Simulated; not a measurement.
**Ti2O under changes of volume**

One of the cells (11.596 Å³/atom); the others are scaled copies at fixed shape and fractional positions:

```
Ti O
1.0
     2.91940    0.00000    0.00000
    -1.45970    2.52827    0.00000
     0.00000    0.00000    4.71300
Ti O
2 1
Direct
  0.33333 0.66667 0.72126
  0.66667 0.33333 0.27874
  0.00000 0.00000 0.00000
```

* Program: an electronic-structure code
* Functional: PBEsol
* Potentials or basis: built-in PAW
* Cutoff: 420 eV (not typed: the program's choice for these potentials)
* k mesh: 10 × 10 × 6
* Occupations: fermi-dirac, width 0.05 eV
* Spin: no spin polarisation

```csv
volume (Å³/atom),energy over the lowest point (meV/atom),pressure (GPa),largest force (eV/Å)
10.900,54.03,19.7,1.370
11.132,29.68,14.1,1.360
11.364,13.02,9.0,1.347
11.596,?,?,?
11.828,0.00,0.3,1.310
12.059,2.30,-3.4,1.288
12.291,9.75,-6.8,1.264
```

Question: What does the run at 11.596 Å³/atom give?

Answer: Energy over the lowest point 3.36 meV/atom; pressure 4.4 GPa; largest force 1.329 eV/Å.

Worked out: A Birch-Murnaghan fit of order 3 (a polynomial in V^(-2/3)) to the other rows has its minimum at 11.85 Å³/atom with B0 = V·E''(V) = 199 GPa and B' = 4.2 at fixed shape and positions, which overstates the stiffness. It gives 3.36 meV/atom at 11.596 Å³/atom, against the run's 3.36, and -dE/dV = 4.4 GPa, against 4.4.

Energies are extrapolated to zero smearing.

Caveats: the PAW data sets come from PBE, with cores solved anew for the run's functional, which leaves a small shift of forces and pressure; forces of over 1 eV/Å show positions far from the minimum, so gaps and moduli don't describe the material at rest.

Cost: 7 timed runs behind this (PBEsol single point; inputs of 3 atoms) needed 1.8 to 2.8 s of wall time each (median 1.9 s), on one thread of Intel Xeon at 2.3 GHz. Launch command: `dft run input.yaml --threads 1 --pin off --max-ram 3584MiB --backend cpu --events-out ev --progress --plain --runs-dir out`. The hosts were shared, and the program was a development build.
